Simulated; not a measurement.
**ZrSe3: a trial structure relaxed**

Where does this trial cell of ZrSe3 go when cell and atoms are let free?

Method: DFT PBE, scalar-relativistic, plane waves, PAW.

### Step 1. The structure to begin with

The structure is cubic, space group Fm-3m (No. 225). The conventional cell has a = 7.629 Å, b = 7.629 Å, c = 7.629 Å, α = 90.00°, β = 90.00°, γ = 90.00°. Around Zr (site symmetry m-3m) lie 8 Se at 3.30 Å. Se (site symmetry -43m) has 4 Zr at 3.30 Å and 4 Se at 3.30 Å as nearest neighbours. Around Se (site symmetry m-3m) lie 8 Se at 3.30 Å.

Structure file:

```cif
data_structure
_symmetry_space_group_name_H-M 'P 1'
_symmetry_Int_Tables_number 1
_cell_length_a 5.3942
_cell_length_b 5.3942
_cell_length_c 5.3942
_cell_angle_alpha 60.000
_cell_angle_beta 60.000
_cell_angle_gamma 60.000
_cell_volume 110.98
loop_
_atom_site_label
_atom_site_type_symbol
_atom_site_fract_x
_atom_site_fract_y
_atom_site_fract_z
_atom_site_occupancy
Zr1 Zr 0.50000 0.50000 0.50000 1
Se1 Se 0.75000 0.75000 0.75000 1
Se2 Se 0.25000 0.25000 0.25000 1
Se3 Se 0.00000 0.00000 0.00000 1
```

Recipe of the guess: random cell by space group and Wyckoff sites (Fm-3m, No. 225). Its size is a rough estimate.

### Step 2. A first look at the guess

The input, input.yaml:

```yaml
crystal:
  lattice:
    - [0.0, 3.81426764, 3.81426764]
    - [3.81426764, 0.0, 3.81426764]
    - [3.81426764, 3.81426764, 0.0]
  atoms:
    - { symbol: Zr, position: [0.5, 0.5, 0.5] }
    - { symbol: Se, position: [0.75, 0.75, 0.75] }
    - { symbol: Se, position: [0.25, 0.25, 0.25] }
    - { symbol: Se, position: [0.0, 0.0, 0.0] }
basis:
  ecutwfc: 420
kpoints:
  mp_grid: { grid: [4, 4, 4] }
hamiltonian:
  xc: pbe
scf:
  occupations: { method: gaussian, width: 0.1 }
  lower_state_search: "off"
output:
  forces: true
  stress: true
  eigenvalues: true
```

The run is started by

```
> dft run input.yaml --threads 1 --pin off --max-ram 2560MiB --backend cpu --events-out ev --progress --plain --runs-dir out
```

What it wrote, shortened:

```text
[...]
SCF converged after 6 iterations
Free energy (F): -20590.430110 eV
[...]
E sigma→0 (E₀):  -20590.407946 eV
Entropy (-TS):   -0.044328 eV (-11.082 meV/atom)
Fermi energy:    7.699905 eV
[...]
--- Forces (eV/Å), atoms counted from 1 ---
  atom   1  Zr     0.00000000    -0.00000000     0.00000000
  atom   2  Se     0.00000000    -0.00000000     0.00000000
  atom   3  Se    -0.00000000    -0.00000000     0.00000000
  atom   4  Se    -0.00000000     0.00000000     0.00000000
[...]
--- Stress (GPa, compression-positive) ---
      -14.092853      -0.000000       0.000000
       -0.000000     -14.092853      -0.000000
       -0.000000       0.000000     -14.092853
  P = ⅓ Tr σ = -14.0929 GPa (-140.929 kbar)
--- Band table (eV; the first three rows and the last of 8) ---
[...]
```

Wall time 1.9 s (1 thread of AMD EPYC 7R43 (Zen 3), shared host); peak memory 0.42 GiB.

Read-out: pressure -14.1 GPa, largest force 0.00 eV/Å, gap on this mesh none (metal). A guess like this is first relaxed loosely on the coarse mesh.

### Step 3. Rough relaxation on the coarse mesh

Changes to input.yaml since step 2:

```diff
@@ -23 +23,6 @@
   eigenvalues: true
+relax:
+  adjacent_minimum: "off"
+  f_tol: 0.04
+  max_steps: 70
+  cell: { stress_tol: 0.4 }
```

The run is started by

```
> dft run input.yaml --threads 1 --pin off --max-ram 2560MiB --backend cpu --events-out ev --progress --plain --runs-dir out
```

What it wrote:

```text
Warning: RAYON_NUM_THREADS=1 ignored (pool sized by the plan → 1); use --threads N
Engine: dft, x86_64-unknown-linux-gnu
Pseudopotentials: kind: paw
Pseudopotential: Zr, paw, valence charge 12, recommended cutoff 420 eV (normal), Zr.paw
Pseudopotential: Se, paw, valence charge 16, recommended cutoff 420 eV (normal), Se.paw
Functional definition: PBE
  parameter kappa = 0.804
  parameter beta = 0.06672455060314922
  exchange = pbe_x(kappa = kappa, mu = beta*pi^2/3)
  correlation = pbe_c(beta = beta)
Crystal: 4 atoms, lattice volume = 110.985 Å³
Basis set: ecut = 420 eV, 2109 PW (Γ), exchange–correlation on 80×80×80 points (8 copies of the dense FFT grid, shifted against one another)
Bands: 36, of which v1, the nominal top of the filled ones, is band 30 counted from 1 (29 counted from 0)
Symmetry: 48 space group operations
Space group: Fm-3m (ITA 225), of the structure as read, at distance tolerance 4.8e-5 Å
k-points: 8 of 64
Non-local potential: Zr, projectors of the file, l = 0: 3, l = 1: 2, l = 2: 2, l = 3: 2
Non-local potential: Se, projectors of the file, l = 0: 2, l = 1: 2, l = 2: 3, l = 3: 1
PAW form: soft (Blöchl's): semilocal exchange-correlation on the pseudo side does not see the compensation charge
PAW one-centre angular grid: Zr, 590 points (default); XC on 64 Gauss nodes
PAW one-centre angular grid: Se, 590 points (default); XC on 64 Gauss nodes
Initial density: superposition of atomic densities (neutral atoms: chi_scale 0, normalization atom), corrected by the library's trained network
Initial wavefunctions: pseudopotential atomic-orbital guess
Functional: x = pbe(κ = 0.804, μ = 0.2195149727645171), c = pbe(β = 0.06672455060314922)
SCF iter   1: F=—  HF=-20590.426673 eV  |F-HF|=—  |Δ(HF+E_count)|=         —  Δρ=3.59e-3  dr2=1.45e-2  ethr=1.77e-3  ⟨swp⟩=5.6  Hψ=939  notcnv=0
preconditioner: auto → Kerker (q_TF=auto, 2.462 Å⁻¹)  [metal: Δε(μ)=0.063 eV  Ē_g=6.118 eV  σ=0.100 eV  W_gap=0.32  n_scr=26 (ndim 8)  ℏωp=16.5 eV  f_vac=0.000  D(μ)=8.91/eV (n_scr^D=112)]
SCF iter   2: F=—  HF=-20590.428853 eV  |F-HF|=—  |Δ(HF+E_count)|=   2.18e-3  Δρ=2.15e-3  dr2=5.47e-3  ethr=2.42e-5  ⟨swp⟩=1.0  Hψ=352  notcnv=0
SCF iter   3: F=—  HF=-20590.430074 eV  |F-HF|=—  |Δ(HF+E_count)|=   1.22e-3  Δρ=2.09e-4  dr2=3.39e-5  ethr=9.12e-6  ⟨swp⟩=2.0  Hψ=311  notcnv=0  defer=3
SCF iter   4: F=—  HF=-20590.430101 eV  |F-HF|=—  |Δ(HF+E_count)|=   2.69e-5  Δρ=1.03e-4  dr2=8.86e-6  ethr=5.65e-8  ⟨swp⟩=2.0  Hψ=523  notcnv=0  defer=3
SCF iter   5: F=—  HF=-20590.430109 eV  |F-HF|=—  |Δ(HF+E_count)|=   8.29e-6  Δρ=3.54e-5  dr2=1.32e-6  ethr=1.48e-8  ⟨swp⟩=2.0  Hψ=514  notcnv=0  defer=3
SCF iter   6: F=-20590.430110 eV  HF=-20590.430110 eV  |F-HF|=1.91e-8  |Δ(HF+E_count)|=   1.14e-6  Δρ=9.48e-6  dr2=9.71e-8  ethr=1.67e-10  ⟨swp⟩=6.0  Hψ=1228  notcnv=0
SCF 1 converged in 6 iterations: F = -20590.430110 eV  dr2 = 9.71e-8
relax step   1: F+E_penalty+E_count = -20590.43011022 eV  Δ(F+E_penalty+E_count) = +0.000e0 eV  max|allowed force component| = 2.747e-18 eV/Å  Δτ_max = 0.0000 Å  P = -14.093 GPa  Ω = 110.985 Å³  (6 SCF iters, dr2 threshold 1.00e-7 eV, accepted)
Crystal: 4 atoms, lattice volume = 95.532 Å³
Basis set: ecut = 420 eV, 1893 PW (Γ), exchange–correlation on 80×80×80 points (8 copies of the dense FFT grid, shifted against one another)
Initial density: handed on by an earlier stage of this run
Initial wavefunctions: those handed on with the density
iter 1 solved again at ethr=1.95e-3 eV; its pass at ethr=3.10e-3 eV (dr2=1.17e0 eV) is discarded
SCF iter   1: F=—  HF=-20591.797801 eV  |F-HF|=—  |Δ(HF+E_count)|=         —  Δρ=1.91e-2  dr2=1.17e0  ethr=1.95e-3  ⟨swp⟩=1.0  Hψ=1330  notcnv=0
preconditioner: auto → Kerker (q_TF=auto, 2.525 Å⁻¹)  [metal: Δε(μ)=0.083 eV  Ē_g=6.636 eV  σ=0.100 eV  W_gap=0.42  n_scr=26 (ndim 8)  ℏωp=17.8 eV  f_vac=0.000  D(μ)=7.32/eV (n_scr^D=64)]
SCF iter   2: F=—  HF=-20591.711089 eV  |F-HF|=—  |Δ(HF+E_count)|=   8.67e-2  Δρ=1.13e-2  dr2=4.25e-1  ethr=1.95e-3  ⟨swp⟩=1.0  Hψ=288  notcnv=0
SCF iter   3: F=—  HF=-20591.658664 eV  |F-HF|=—  |Δ(HF+E_count)|=   5.24e-2  Δρ=1.72e-3  dr2=8.55e-3  ethr=7.08e-4  ⟨swp⟩=2.0  Hψ=328  notcnv=0
SCF iter   4: F=—  HF=-20591.657762 eV  |F-HF|=—  |Δ(HF+E_count)|=   9.02e-4  Δρ=7.06e-4  dr2=6.00e-4  ethr=1.42e-5  ⟨swp⟩=2.0  Hψ=420  notcnv=0
SCF iter   5: F=—  HF=-20591.657846 eV  |F-HF|=—  |Δ(HF+E_count)|=   8.44e-5  Δρ=2.15e-4  dr2=9.38e-5  ethr=1.00e-6  ⟨swp⟩=2.5  Hψ=436  notcnv=0
SCF iter   6: F=—  HF=-20591.657835 eV  |F-HF|=—  |Δ(HF+E_count)|=   1.15e-5  Δρ=4.81e-5  dr2=3.08e-6  ethr=1.56e-7  ⟨swp⟩=1.5  Hψ=304  notcnv=0
SCF iter   7: F=-20591.657835 eV  HF=-20591.657835 eV  |F-HF|=1.47e-7  |Δ(HF+E_count)|=   4.51e-7  Δρ=9.25e-6  dr2=8.24e-8  ethr=6.67e-10  ⟨swp⟩=5.2  Hψ=1200  notcnv=0
SCF 2 converged in 7 iterations: F = -20591.657835 eV  dr2 = 8.24e-8
relax step   2: F+E_penalty+E_count = -20591.65783502 eV  Δ(F+E_penalty+E_count) = -1.228e0 eV  max|allowed force component| = 1.084e-18 eV/Å  Δτ_max = 0.0000 Å  P = -10.598 GPa  Ω = 95.532 Å³  energy of the carried Pulay correction = +9.402e-4 eV  (7 SCF iters, dr2 threshold 4.00e-7 eV, accepted)
Crystal: 4 atoms, lattice volume = 81.584 Å³
Basis set: ecut = 420 eV, 1639 PW (Γ), exchange–correlation on 80×80×80 points (8 copies of the dense FFT grid, shifted against one another)
iter 1 solved again at ethr=1.96e-3 eV; its pass at ethr=3.10e-3 eV (dr2=1.18e0 eV) is discarded
SCF iter   1: F=—  HF=-20592.405228 eV  |F-HF|=—  |Δ(HF+E_count)|=         —  Δρ=2.15e-2  dr2=1.18e0  ethr=1.96e-3  ⟨swp⟩=1.0  Hψ=1295  notcnv=0
preconditioner: auto → Kerker (q_TF=auto, 2.592 Å⁻¹)  [metal: Δε(μ)=0.041 eV  Ē_g=7.535 eV  σ=0.100 eV  W_gap=0.22  n_scr=26 (ndim 8)  ℏωp=19.3 eV  f_vac=0.000  D(μ)=6.91/eV (n_scr^D=64)]
SCF iter   2: F=—  HF=-20592.300250 eV  |F-HF|=—  |Δ(HF+E_count)|=   1.05e-1  Δρ=1.30e-2  dr2=4.46e-1  ethr=1.96e-3  ⟨swp⟩=1.5  Hψ=299  notcnv=0
SCF iter   3: F=—  HF=-20592.234162 eV  |F-HF|=—  |Δ(HF+E_count)|=   6.61e-2  Δρ=1.85e-3  dr2=5.53e-3  ethr=7.44e-4  ⟨swp⟩=2.0  Hψ=335  notcnv=0
SCF iter   4: F=—  HF=-20592.233481 eV  |F-HF|=—  |Δ(HF+E_count)|=   6.81e-4  Δρ=8.85e-4  dr2=5.40e-4  ethr=9.21e-6  ⟨swp⟩=2.0  Hψ=509  notcnv=0
SCF iter   5: F=—  HF=-20592.233453 eV  |F-HF|=—  |Δ(HF+E_count)|=   2.79e-5  Δρ=2.00e-4  dr2=3.54e-5  ethr=9.01e-7  ⟨swp⟩=2.0  Hψ=516  notcnv=0
SCF iter   6: F=—  HF=-20592.233455 eV  |F-HF|=—  |Δ(HF+E_count)|=   1.61e-6  Δρ=4.97e-5  dr2=1.98e-6  ethr=5.89e-8  ⟨swp⟩=2.8  Hψ=541  notcnv=0
SCF iter   7: F=-20592.233455 eV  HF=-20592.233455 eV  |F-HF|=2.04e-7  |Δ(HF+E_count)|=   2.47e-7  Δρ=9.54e-6  dr2=7.17e-8  ethr=6.67e-10  ⟨swp⟩=5.5  Hψ=1191  notcnv=0
SCF 3 converged in 7 iterations: F = -20592.233455 eV  dr2 = 7.17e-8
relax step   3: F+E_penalty+E_count = -20592.23345495 eV  Δ(F+E_penalty+E_count) = -5.756e-1 eV  max|allowed force component| = 8.457e-18 eV/Å  Δτ_max = 0.0000 Å  P = -1.087 GPa  Ω = 81.584 Å³  energy of the carried Pulay correction = +1.919e-3 eV  (7 SCF iters, dr2 threshold 4.00e-7 eV, accepted)
Crystal: 4 atoms, lattice volume = 80.247 Å³
Basis set: ecut = 420 eV, 1471 PW (Γ), exchange–correlation on 80×80×80 points (8 copies of the dense FFT grid, shifted against one another)
iter 1 solved again at ethr=2.59e-5 eV; its pass at ethr=3.10e-3 eV (dr2=1.55e-2 eV) is discarded
SCF iter   1: F=—  HF=-20592.239121 eV  |F-HF|=—  |Δ(HF+E_count)|=         —  Δρ=2.53e-3  dr2=1.58e-2  ethr=2.59e-5  ⟨swp⟩=1.0  Hψ=995  notcnv=0
preconditioner: auto → Kerker (q_TF=auto, 2.599 Å⁻¹)  [metal: Δε(μ)=0.048 eV  Ē_g=7.831 eV  σ=0.100 eV  W_gap=0.27  n_scr=26 (ndim 8)  ℏωp=19.4 eV  f_vac=0.000  D(μ)=6.93/eV (n_scr^D=64)]
SCF iter   2: F=—  HF=-20592.237617 eV  |F-HF|=—  |Δ(HF+E_count)|=   1.50e-3  Δρ=1.54e-3  dr2=6.15e-3  ethr=2.59e-5  ⟨swp⟩=1.0  Hψ=288  notcnv=0
SCF iter   3: F=—  HF=-20592.236629 eV  |F-HF|=—  |Δ(HF+E_count)|=   9.88e-4  Δρ=1.97e-4  dr2=5.18e-5  ethr=1.02e-5  ⟨swp⟩=1.2  Hψ=291  notcnv=0
SCF iter   4: F=—  HF=-20592.236630 eV  |F-HF|=—  |Δ(HF+E_count)|=   1.27e-6  Δρ=8.70e-5  dr2=4.54e-6  ethr=8.63e-8  ⟨swp⟩=2.0  Hψ=519  notcnv=0
iter 5 did not close the SCF: its close was put off for the readings that it lacked (scf_convergence_deferred on its scf_iter line)
SCF iter   5: F=-20592.236629 eV  HF=-20592.236629 eV  |F-HF|=2.43e-8  |Δ(HF+E_count)|=   9.55e-7  Δρ=2.22e-5  dr2=3.43e-7  ethr=7.57e-9  ⟨swp⟩=2.0  Hψ=519  notcnv=0
SCF iter   6: F=-20592.236629 eV  HF=-20592.236629 eV  |F-HF|=2.67e-9  |Δ(HF+E_count)|=   1.49e-8  Δρ=5.29e-6  dr2=1.67e-8  ethr=5.72e-10  ⟨swp⟩=2.9  Hψ=1041  notcnv=0
SCF 4 converged in 6 iterations: F = -20592.236629 eV  dr2 = 1.67e-8
relax step   4: F+E_penalty+E_count = -20592.23662899 eV  Δ(F+E_penalty+E_count) = -3.174e-3 eV  max|allowed force component| = 1.301e-17 eV/Å  Δτ_max = 0.0000 Å  P = +0.369 GPa  Ω = 80.247 Å³  energy of the carried Pulay correction = +2.020e-3 eV  (6 SCF iters, dr2 threshold 4.00e-7 eV, accepted)
Basis set: ecut = 420 eV, 1471 PW (Γ), exchange–correlation on 72×72×72 points (8 copies of the dense FFT grid, shifted against one another)
Initial wavefunctions: pseudopotential atomic-orbital guess (no wavefunctions were taken with the density)
iter 1 solved again at ethr=6.09e-9 eV; its pass at ethr=3.10e-3 eV (dr2=3.66e-6 eV) is discarded
SCF iter   1: F=—  HF=-20592.235043 eV  |F-HF|=—  |Δ(HF+E_count)|=         —  Δρ=1.27e-4  dr2=1.25e-6  ethr=6.09e-9  ⟨swp⟩=3.0  Hψ=1825  notcnv=0
preconditioner: auto → Kerker (q_TF=auto, 2.599 Å⁻¹)  [metal: Δε(μ)=0.066 eV  Ē_g=7.862 eV  σ=0.100 eV  W_gap=0.35  n_scr=26 (ndim 8)  ℏωp=19.4 eV  f_vac=0.000  D(μ)=6.82/eV (n_scr^D=64)]
SCF iter   2: F=—  HF=-20592.235048 eV  |F-HF|=—  |Δ(HF+E_count)|=   4.87e-6  Δρ=7.03e-5  dr2=6.21e-7  ethr=2.08e-9  ⟨swp⟩=2.0  Hψ=522  notcnv=0
SCF iter   3: F=—  HF=-20592.235049 eV  |F-HF|=—  |Δ(HF+E_count)|=   1.85e-6  Δρ=2.51e-5  dr2=9.94e-8  ethr=1.03e-9  ⟨swp⟩=2.6  Hψ=488  notcnv=0
SCF iter   4: F=—  HF=-20592.235050 eV  |F-HF|=—  |Δ(HF+E_count)|=   2.09e-7  Δρ=3.12e-6  dr2=6.52e-9  ethr=1.66e-10  ⟨swp⟩=2.1  Hψ=408  notcnv=0
iter 5 did not close the SCF: its close was put off for the readings that it lacked (scf_convergence_deferred on its scf_iter line)
SCF iter   5: F=-20592.235050 eV  HF=-20592.235050 eV  |F-HF|=8.00e-11  |Δ(HF+E_count)|=   2.02e-9  Δρ=3.12e-7  dr2=1.24e-10  ethr=1.09e-11  ⟨swp⟩=2.6  Hψ=531  notcnv=0
SCF iter   6: F=-20592.235050 eV  HF=-20592.235050 eV  |F-HF|=2.18e-11  |Δ(HF+E_count)|=    0.00e0  Δρ=8.81e-8  dr2=1.50e-11  ethr=1.00e-12  ⟨swp⟩=2.8  Hψ=899  notcnv=0
SCF 5 converged in 6 iterations: F = -20592.235050 eV  dr2 = 1.50e-11
relax step   5: F+E_penalty+E_count = -20592.23504962 eV  Δ(F+E_penalty+E_count) = +1.579e-3 eV  max|allowed force component| = 1.301e-17 eV/Å  Δτ_max = 0.0000 Å  P = +0.365 GPa  Ω = 80.247 Å³  stress off target by 3.65e-1 GPa  SCF on the basis re-selected at this cell (its energy is not comparable with the rows above)  (6 SCF iters)
basis re-selected at this cell: Δ(F+E_penalty+E_count) = +1.579e-3 eV, ΔP = -0.003 GPa vs the last step (what re-selecting the basis moved, of the pressure what is left beyond the Pulay correction that the steps carried, after the strain that the cell walked since its last selection, with what the two solves' SCF thresholds leave and, on support functions, any second-order correction that the steps lacked; it is no measure of the basis error at this ecutwfc). The dense FFT grid was sized anew with the basis: this SCF ran on 36×36×36 points, the steps before it on 40×40×40, so part of this shift can come from that change (see relax.cell in the input reference). This SCF's stress stands 3.65e-1 GPa from its target on what of the cell is left free (relax.cell.stress_tol is 4.00e-1 GPa) and its largest allowed force component is 1.30e-17 eV/Å (relax.f_tol is 4.00e-2 eV/Å): within both
SCF converged after 6 iterations
Free energy (F): -20592.235050 eV
Harris-Foulkes:  -20592.235050 eV  (|F-HF|=2.18e-11)
Internal energy: -20592.200948 eV  (E = F + TS)
E sigma→0 (E₀):  -20592.217999 eV
Entropy (-TS):   -0.034102 eV (-8.525 meV/atom)
Fermi energy:    12.746268 eV
--- Per-component energies (eV) ---
  E_band       = -1057.547744
  E_kinetic    = 686.107664
  E_local      = -6823.368284  (includes V_loc(G=0)·N_el)
  E_nonlocal   = -1705.024664
  E_hartree    = 3348.628460
  E_xc         = -474.599114
  E_vxc        = -486.082461  (∫ρ·V_xc dr)
  E_paw        = -8689.176059  (= ΣΔE_a)
  E_vpaw       = 573.564917  (= ΣTr[D̂ρ^β])
  E_aug_tail   = -0.001760  (compensation charges beyond the density's cutoff)
  E_ewald      = -6934.767193
  E_smearing   = -0.034102  (= −TS)
  E_closure    = 0.000000  (closes the sum)
  Σ components = -20592.235050   (vs F -20592.235050, Δ=0.00e0)
--- Forces (eV/Å), atoms counted from 1 ---
  atom   1  Zr     0.00000000    -0.00000000     0.00000000
  atom   2  Se     0.00000000     0.00000000     0.00000000
  atom   3  Se    -0.00000000    -0.00000000    -0.00000000
  atom   4  Se    -0.00000000     0.00000000     0.00000000
  max |Σ_I F_I| component: 2.31e-18 eV/Å
--- Stress (GPa, compression-positive) ---
        0.365310      -0.000000      -0.000000
       -0.000000       0.365310      -0.000000
       -0.000000      -0.000000       0.365310
  P = ⅓ Tr σ = 0.3653 GPa (3.653 kbar)
--- Band table (eV; the first three rows and the last of 8) ---
  k-point 0: bands = ["-36.9131", "-35.4375", "-35.4375", "-35.4375", "-35.4366", "-35.4366", "-34.8706", "-34.8706", "-34.8702", "-34.8702", "-34.8702", "-34.8689", "-34.8689", "-34.8689", "-34.8669", "-34.8669", "-14.8757", "-14.8757", "-14.8757", "-2.6375", "1.0326", "2.0008", "8.1367", "8.1367", "8.1367", "9.2040", "9.2040", "9.2040", "12.7946", "12.7946", "12.7946", "12.8036", "12.8036", "16.6464", "16.6464", "16.6464"]
  k-point 1: bands = ["-36.9130", "-35.4375", "-35.4375", "-35.4375", "-35.4366", "-35.4366", "-34.8701", "-34.8701", "-34.8700", "-34.8700", "-34.8698", "-34.8691", "-34.8691", "-34.8691", "-34.8674", "-34.8674", "-14.8875", "-14.8771", "-14.8771", "-2.1794", "0.5578", "1.4809", "7.8341", "7.8341", "8.1556", "9.4529", "9.4529", "10.9348", "11.8620", "12.2976", "12.2976", "13.9868", "13.9868", "16.1814", "16.7673", "16.7673"]
  k-point 2: bands = ["-36.9129", "-35.4375", "-35.4375", "-35.4375", "-35.4366", "-35.4366", "-34.8696", "-34.8696", "-34.8695", "-34.8695", "-34.8695", "-34.8692", "-34.8687", "-34.8687", "-34.8687", "-34.8687", "-14.8992", "-14.8785", "-14.8785", "-1.3108", "-0.4291", "1.1462", "7.5531", "7.5531", "8.2941", "9.9171", "9.9171", "11.2927", "11.7627", "11.7627", "13.4257", "14.8741", "15.1494", "15.1494", "17.1171", "17.1171"]
  k-point 7: bands = ["-36.9129", "-35.4375", "-35.4375", "-35.4375", "-35.4366", "-35.4366", "-34.8699", "-34.8698", "-34.8698", "-34.8695", "-34.8695", "-34.8694", "-34.8693", "-34.8691", "-34.8677", "-34.8677", "-14.8911", "-14.8911", "-14.8832", "-0.5138", "-0.1771", "-0.1771", "6.2892", "8.4593", "8.4593", "9.5255", "11.3064", "11.9141", "12.4596", "12.7078", "12.7078", "14.0533", "15.0598", "15.6423", "15.6423", "16.0094"]
--- Relaxed structure (4 steps of the walk, 4 accepted, 1 SCFs on fresh bases) ---
  F+E_penalty+E_count = -20592.23504962 eV   max|allowed force component| = 1.301e-17 eV/Å   (the final SCF, on the basis selected at the relaxed cell)
  cell:  # Å, volume = 80.2467 Å³
    - [2.560424446530034e-33, 3.4234640788729807, 3.4234640788729807]
    - [3.4234640788729807, 1.1663625044050062e-33, 3.4234640788729807]
    - [3.4234640788729807, 3.4234640788729807, 8.988554726779876e-34]
  atoms:
    - { symbol: Zr, position: [0.49999999999999994, 0.49999999999999994, 0.49999999999999994] }
    - { symbol: Se, position: [0.7499999999999998, 0.7499999999999998, 0.7499999999999998] }
    - { symbol: Se, position: [0.24999999999999997, 0.24999999999999997, 0.24999999999999997] }
    - { symbol: Se, position: [1.3534392036950013e-34, -9.461849813702603e-35, -1.7311489011633715e-34] }
```

Run time: 10 s. Hardware: 1 thread of AMD EPYC 7R43 (Zen 3), shared host; peak memory 0.45 GiB.

The steps of the relaxation:

```csv
step,E - E(step 1) (eV/cell),largest force component (eV/Å),pressure (GPa),volume (Å³)
1,0.0000,0.0000,-14.09,110.98
2,-1.2277,0.0000,-10.60,95.53
3,-1.8033,0.0000,-1.09,81.58
4,-1.8065,0.0000,0.37,80.25
5,-1.8049,0.0000,0.37,80.25
```

Step 1 is the start. Step 5 repeats the geometry before it on a plane-wave basis chosen anew for that cell, so its energy need not be comparable with the rows above.

Lengths and angles in the start's conventional setting:

|  | before | after | change |
| --- | --- | --- | --- |
| a (Å) | 7.629 | 6.847 | -10.2 % |
| b (Å) | 7.629 | 6.847 | -10.2 % |
| c (Å) | 7.629 | 6.847 | -10.2 % |
| volume (Å³/atom) | 27.75 | 20.06 | -27.7 % |
| shortest distance (Å) | 3.303 | 2.965 | -10.2 % |
| space group (0.01 Å) | Fm-3m | Fm-3m | same |

Forces and stress were held to the start's 48 operations: a distortion of lower symmetry was not tested.

(Continued in part 2 of 2.)
